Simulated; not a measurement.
A first try at an atomisation energy of GeH₄O₂S, SMILES [OH][GeH]([OH])[SH], using the program, Python API.

Script `tae_geh4o2s.py`:
```python
'''Atomisation energy of GeH4O2S at the given geometry.'''

from collections import Counter

import dft as az

SETTINGS = {
    'cutoff': 'def2-SVP',
    'functional': 'b3lyp',
}


def single_point(molecule, charge=0, unpaired=0):
    calc = (
        molecule.calculation()
        .basis(SETTINGS['cutoff'])
        .functional(SETTINGS['functional'])
    )
    if charge:
        calc = calc.charge(charge)
    if unpaired:
        calc = calc.spin('collinear', total=unpaired)
    return calc.run(threads=1, pin='off').report['free_energy_ev']

GEOMETRY = '''
O    -0.60400    1.16040   -0.93110
Ge    0.12920    0.33470    0.40910
O     1.79860   -0.02320   -0.03320
S    -0.87890   -1.54890    0.79970
H    -1.57160    1.37300   -0.64210
H     0.10000    1.23990    1.67970
H     1.79490   -0.58470   -0.82820
H    -0.67610   -2.00830   -0.50970
'''

geometry = az.Crystal.molecule()
for line in GEOMETRY.strip().splitlines():
    symbol, *xyz = line.split()
    geometry = geometry.atom(symbol, [float(v) for v in xyz])

# Hund ground states
unpaired = {'O': 2, 'Ge': 2, 'S': 2, 'H': 1}
counts = Counter(site.symbol for site in geometry.cartesian_sites)
atom_energy = {s: single_point(az.Crystal.molecule().atom(s, (0, 0, 0)), 0, unpaired[s]) for s in counts}
whole = single_point(geometry, 0, 0)
for s, e in atom_energy.items():
    print(f'{s:2s} x{counts[s]}  {e:14.5f} eV')
print(f'GeH4O2S: {whole:.5f} eV')
split = sum(counts[s] * e for s, e in atom_energy.items()) - whole
print(f'atomisation energy (no zero-point term): {split:.3f} eV, {split / sum(counts.values()):.3f} eV an atom')
```

`python tae_geh4o2s.py` gives:
```text
Traceback (most recent call last):
  File "tae_geh4o2s.py", line 44, in <module>
    atom_energy = {s: single_point(az.Crystal.molecule().atom(s, (0, 0, 0)), 0, unpaired[s]) for s in counts}
                      ~~~~~~~~~~~~^^^^^^^^^^^^^^^^^^^^^^^^^^^^^^^^^^^^^^^^^^^^^^^^^^^^^^^^^^
  File "tae_geh4o2s.py", line 16, in single_point
    .basis(SETTINGS['cutoff'])
     ~~~~~^^^^^^^^^^^^^^^^^^^^
  ...
dft.errors.InputError: .basis: cutoff (an energy: a number in eV, or e.g. 30 * az.Ry) is a number, got 'def2-SVP'
```
(Library frames cut from the traceback.)

What is wrong, and how is it mended?

The fault: the basis name must go under gaussian=. The change:

```diff
--- before
+++ after
@@ -7,3 +7,3 @@
 SETTINGS = {
-    'cutoff': 'def2-SVP',
+    'basis': 'def2-SVP',
     'functional': 'b3lyp',
@@ -15,3 +15,3 @@
         molecule.calculation()
-        .basis(SETTINGS['cutoff'])
+        .basis(gaussian=SETTINGS['basis'])
         .functional(SETTINGS['functional'])
```

After the fix:

```console
$ python tae_geh4o2s.py
O  x2     -2040.87461 eV
Ge x1    -56509.99329 eV
S  x1    -10830.00002 eV
H  x4       -13.63995 eV
GeH4O2S: -71502.35705 eV
atomisation energy (no zero-point term): 26.055 eV, 3.257 eV an atom
```

Reading the output:
- Total energies depend on the basis set; only differences at equal settings carry meaning.
- The geometry is a force-field or estimated start, not a minimum of this method, and the basis set is short of its limit. All parts are taken at fixed geometry, without zero-point energy.
- b3lyp holds the VWN-RPA fit, as in Gaussian; the form of ORCA and Turbomole is b3lyp5.
- Finished in 4.4 s on 1 thread of Arm Neoverse V2, with other jobs on the host, peak memory 0.26 GiB.
